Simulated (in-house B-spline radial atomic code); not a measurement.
**Ra⁴²⁺: RPA and G0W0 on different mean-field starts**

Aim: see how far the highest quasi-particle level and the RPA correlation energy of Ra⁴²⁺ depend on the orbitals that they are built on.

Method: RPA, second order, AC-SOSEX and G0W0 (contour deformation) on a scalar-relativistic mean field, all electrons; no spin-orbit coupling, Breit or QED terms, no two-electron picture change. Code: an in-house B-spline radial atomic code, version 1.

### 1 Starting point

| Property | Result |
| --- | --- |
| element | radium (Z = 88) |
| charge | +42 |
| electrons | 46 |
| configuration | [Kr] 4d10 |
| Hamiltonian | scalar-relativistic (spin-free one-electron X2C), finite nucleus |
| starts | Hartree-Fock, PBE, BLYP, ωB97X, r2SCAN0 |

Outer shells as boxes (Hund's rule):

Ra42+
```
[Kr] core
4d [↑↓][↑↓][↑↓][↑↓][↑↓]
```

### 2 Run with the Hartree-Fock start

Settings of the run:

```ini
Z = 88
electrons = 46.0
configuration = [Kr] 4d10
hamiltonian = x2c
method = hf
lmax = 9
rms_radius = 5.7211
spin_polarised = False
box_radius = 2.38
intervals = 60
```

On the command line:

```console
$ python run_gw.py task.json out
```

task.json lists these runs, among others, and the program works through them in turn.

Results of the run (chosen fields of its result record, rounded):

```text
{
  "status": "converged",
  "energies [hartree]": {
    "mean_field": -23894.44081,
    "exx_total": -23894.44081,
    "exchange": -368.2108064,
    "rpa": -4.1664043,
    "rpa_summed": -4.0922169,
    "direct_second_order": -4.4091338,
    "second_order_exchange": 1.2197672,
    "sosex": 1.1857796
  },
  "rpa_by_multipole [hartree]": [-0.728393, -1.59192, -0.688137, -0.490056, -0.263428, -0.172169, -0.0830264, -0.0460867, -0.0193688, -0.00750398, -0.00180057, -0.000326582],
  "polarisability [bohr^3: independent particles, RPA]": [0.0338928, 0.0249207],
  "gap [hartree]": 13.50036,
  "levels [hartree]": [
    {"name": "4d", "occ": 1, "e": -81.87879, "sx": -5.602262, "vxc": -5.602262, "sc": -0.01409606, "z": 0.9928959, "qp": -81.89691, "tail": -0.004022668},
    {"name": "4p", "occ": 1, "e": -94.1764, "sx": -6.680963, "vxc": -6.680963, "sc": 0.6711705, "z": 0.8679497, "qp": -93.50832, "tail": -0.003078741},
    {"name": "4s", "occ": 1, "e": -105.4184, "sx": -7.456573, "vxc": -7.456573, "sc": 0.9313378, "z": 0.8570141, "qp": -104.4899, "tail": -0.002868252},
    {"name": "4f", "occ": 0, "e": -68.37843, "sx": -2.640463, "vxc": -2.640463, "sc": -0.1624778, "z": 0.9945797, "qp": -68.54626, "tail": -0.005351827}
  ]
}
```

Wall time 3.6 s (1 thread, shared host).

In the record, exx_total is the Hartree-Fock functional on the start's orbitals, rpa_summed the RPA energy up to lmax and rpa the same with the tail beyond it, gap the smallest same-spin excitation energy of the start. For a level, e is the start's value, sx and sc the exchange and correlation self-energies, vxc the start's own term, z the quasi-particle weight, and qp = e + sx − vxc + sc + tail. Deeper levels of weight under 0.85 meet poles of the self-energy and are not shown.

G0W0 moves 4d down by 0.493 eV, to -2228.53 eV.

The largest part of the RPA energy comes from multipole 1 (39 % of the sum).

### 3 Run with the PBE start

Settings: those of step 2 with these lines changed.

```diff
@@ -4,3 +4,3 @@
 hamiltonian = x2c
-method = hf
+method = pbe,pbe
 lmax = 9
```

Main fields:

```text
{
  "status": "converged",
  "energies [hartree]": {
    "mean_field": -23899.00162,
    "exx_total": -23894.40305,
    "exchange": -368.1570485,
    "rpa": -4.3521871,
    "rpa_summed": -4.277316,
    "direct_second_order": -4.6486912,
    "second_order_exchange": 1.274346,
    "sosex": 1.233399
  },
  "rpa_by_multipole [hartree]": [-0.754219, -1.69132, -0.713079, -0.509446, -0.270963, -0.177879, -0.0844535, -0.0466664, -0.0195694, -0.00757262, -0.00181557, -0.000329128],
  "polarisability [bohr^3: independent particles, RPA]": [0.0407983, 0.0281994],
  "gap [hartree]": 10.73314,
  "levels [hartree]": [
    {"name": "4d", "occ": 1, "e": -80.58958, "sx": -5.622693, "vxc": -4.340778, "sc": -0.006165621, "z": 0.9908738, "qp": -81.88171, "tail": -0.004058621},
    {"name": "3d", "occ": 1, "e": -181.0652, "sx": -12.29895, "vxc": -8.72119, "sc": 0.4460347, "z": 0.9764534, "qp": -184.2006, "tail": -0.003740184},
    {"name": "4f", "occ": 0, "e": -69.85643, "sx": -2.671816, "vxc": -4.169586, "sc": -0.1754301, "z": 0.9932981, "qp": -68.53953, "tail": -0.005434856}
  ]
}
```

Wall time 3.6 s (1 thread, shared host).

G0W0 moves 4d down by 35.2 eV, to -2228.11 eV.

### 4 Run with the BLYP start

Settings: those of step 3 with these lines changed.

```diff
@@ -4,3 +4,3 @@
 hamiltonian = x2c
-method = pbe,pbe
+method = b88,lyp
 lmax = 9
```

Main fields:

```text
{
  "status": "converged",
  "energies [hartree]": {
    "mean_field": -23900.48386,
    "exx_total": -23894.40006,
    "exchange": -368.163743,
    "rpa": -4.3527808,
    "rpa_summed": -4.2779224,
    "direct_second_order": -4.6494523,
    "second_order_exchange": 1.2744604,
    "sosex": 1.2334926
  },
  "rpa_by_multipole [hartree]": [-0.754722, -1.69151, -0.7131, -0.509422, -0.270936, -0.17785, -0.0844387, -0.0466584, -0.0195663, -0.00757137, -0.00181525, -0.000329055],
  "polarisability [bohr^3: independent particles, RPA]": [0.0408298, 0.0282215],
  "gap [hartree]": 10.72561,
  "levels [hartree]": [
    {"name": "4d", "occ": 1, "e": -80.5728, "sx": -5.622743, "vxc": -4.323961, "sc": -0.005923738, "z": 0.9908627, "qp": -81.88156, "tail": -0.00405704},
    {"name": "3d", "occ": 1, "e": -181.0651, "sx": -12.29897, "vxc": -8.723755, "sc": 0.4490651, "z": 0.9780708, "qp": -184.195, "tail": -0.003746281},
    {"name": "4f", "occ": 0, "e": -69.84719, "sx": -2.671943, "vxc": -4.160128, "sc": -0.1755663, "z": 0.9932895, "qp": -68.54, "tail": -0.005433452}
  ]
}
```

It took 3.7 s on 1 thread, shared host.

Highest level 4d: -2192.50 eV in the start, -2228.11 eV after G0W0, weight 0.99.

### 5 Run with the ωB97X start

Settings: those of step 4 with these lines changed.

```diff
@@ -4,3 +4,3 @@
 hamiltonian = x2c
-method = b88,lyp
+method = wb97x
 lmax = 9
```

Main fields:

```text
{
  "status": "converged",
  "energies [hartree]": {
    "mean_field": -23900.8361,
    "exx_total": -23894.4057,
    "exchange": -368.2091034,
    "rpa": -4.3056633,
    "rpa_summed": -4.2308931,
    "direct_second_order": -4.5860522,
    "second_order_exchange": 1.2604785,
    "sosex": 1.2215884
  },
  "rpa_by_multipole [hartree]": [-0.748261, -1.66452, -0.707344, -0.50486, -0.26935, -0.176558, -0.084191, -0.0465691, -0.0195368, -0.00756228, -0.0018135, -0.000328859],
  "polarisability [bohr^3: independent particles, RPA]": [0.0385095, 0.0270998],
  "gap [hartree]": 11.45966,
  "levels [hartree]": [
    {"name": "4d", "occ": 1, "e": -80.94589, "sx": -5.623746, "vxc": -4.707637, "sc": -0.008976999, "z": 0.9914948, "qp": -81.87503, "tail": -0.004056908},
    {"name": "3d", "occ": 1, "e": -181.7876, "sx": -12.30241, "vxc": -9.462541, "sc": 0.4155992, "z": 0.9711471, "qp": -184.2156, "tail": -0.00371605},
    {"name": "4f", "occ": 0, "e": -69.48623, "sx": -2.669202, "vxc": -3.805386, "sc": -0.1719653, "z": 0.9936957, "qp": -68.52744, "tail": -0.005425701}
  ]
}
```

Run time: 4 s. Hardware: 1 thread, shared host.

Highest level 4d: -2202.65 eV in the start, -2227.93 eV after G0W0, weight 0.99.

### 6 Run with the r2SCAN0 start

Settings: those of step 5 with these lines changed.

```diff
@@ -4,3 +4,3 @@
 hamiltonian = x2c
-method = wb97x
+method = r2scan0
 lmax = 9
```

Main fields:

```text
{
  "status": "converged",
  "energies [hartree]": {
    "mean_field": -23898.44329,
    "exx_total": -23894.42992,
    "exchange": -368.1980872,
    "rpa": -4.2806895,
    "rpa_summed": -4.2063685,
    "direct_second_order": -4.5569713,
    "second_order_exchange": 1.252876,
    "sosex": 1.2145774
  },
  "rpa_by_multipole [hartree]": [-0.74326, -1.65584, -0.703293, -0.501796, -0.267701, -0.175443, -0.0836791, -0.0462896, -0.0194237, -0.00751761, -0.00180258, -0.000326731],
  "polarisability [bohr^3: independent particles, RPA]": [0.0383331, 0.0270542],
  "gap [hartree]": 11.5729,
  "levels [hartree]": [
    {"name": "4d", "occ": 1, "e": -81.00953, "sx": -5.61506, "vxc": -4.747944, "sc": -0.009577817, "z": 0.991641, "qp": -81.89024, "tail": -0.004024153},
    {"name": "3d", "occ": 1, "e": -182.2918, "sx": -12.30384, "vxc": -9.938183, "sc": 0.4028992, "z": 0.9681929, "qp": -184.2582, "tail": -0.00368958},
    {"name": "4f", "occ": 0, "e": -69.43662, "sx": -2.662122, "vxc": -3.728107, "sc": -0.1699994, "z": 0.9937861, "qp": -68.54602, "tail": -0.005379213}
  ]
}
```

Wall time 3.1 s (1 thread, shared host).

Highest level 4d: -2204.38 eV in the start, -2228.35 eV after G0W0, weight 0.99.

### 7 Comparison

| start | level | mean field (eV) | G0W0 (eV) | weight | RPA (hartree) | RPA+SOSEX (hartree) | α, direct RPA (bohr³) | time | miss (eV) |
| --- | --- | --- | --- | --- | --- | --- | --- | --- | --- |
| Hartree-Fock | 4d | -2228.04 | -2228.53 | 0.993 | -4.16640 | -2.98062 | 0.02492 | 3.6 s | +20.5 |
| PBE | 4d | -2192.95 | -2228.11 | 0.991 | -4.35219 | -3.11879 | 0.02820 | 3.6 s | +20.1 |
| BLYP | 4d | -2192.50 | -2228.11 | 0.991 | -4.35278 | -3.11929 | 0.02822 | 3.7 s | +20.1 |
| ωB97X | 4d | -2202.65 | -2227.93 | 0.991 | -4.30566 | -3.08407 | 0.02710 | 4 s | +19.9 |
| r2SCAN0 | 4d | -2204.38 | -2228.35 | 0.992 | -4.28069 | -3.06611 | 0.02705 | 3.1 s | +20.3 |

The miss is the G0W0 removal energy (the level with its sign changed) less the tabulated theoretical ionisation energy, 2208.0 ± 4 eV. Times are single runs on a shared host.

### 8 Results

| quantity | value |
| --- | --- |
| highest level, mean field (range over the runs) | -2228.04 to -2192.50 eV |
| highest level, G0W0 (range over the runs) | -2228.53 to -2227.93 eV |
| RPA correlation energy | -4.353 to -4.166 hartree |
| RPA+SOSEX | -3.1193 to -2.9806 hartree |
| tabulated theoretical ionisation energy (4d shell) | 2208.0 ± 4 eV (NIST Atomic Spectra Database, ionization energies) |
| G0W0 removal energy less that value | +19.9 to +20.5 eV |

**Reading.** G0W0 turns a spread of 35.5 eV among the starts into one of 0.60 eV, 1.7 % of it. Semilocal starts leave the level too high; G0W0 lowers it by 35 to 36 eV. RPA gives the most correlation on BLYP and the least on Hartree-Fock (4.3 % apart); over the runs it loosely follows the gap of the start, as smaller excitation energies give more correlation. All runs miss the tabulated theoretical ionisation energy, 2208.0 ± 4 eV, by about +20.1 eV (+0.91 %), far more than they differ among themselves. Without spin-orbit coupling the level is the average over j, while the tabulated threshold takes the electron from j = 5/2, which is bound less; that pushes the computed values up by a part of the shell's splitting. Read as a removal energy, the bare PBE level is off by -15.0 eV (-0.68 %) and the nearest bare level, r2SCAN0's, by -3.62 eV, nearer than G0W0, but by cancellation: self-interaction lowers its value while this Hamiltonian leaves the G0W0 value too high. Spin-orbit coupling, which splits the 4d shell strongly in so heavy an element, is left out.
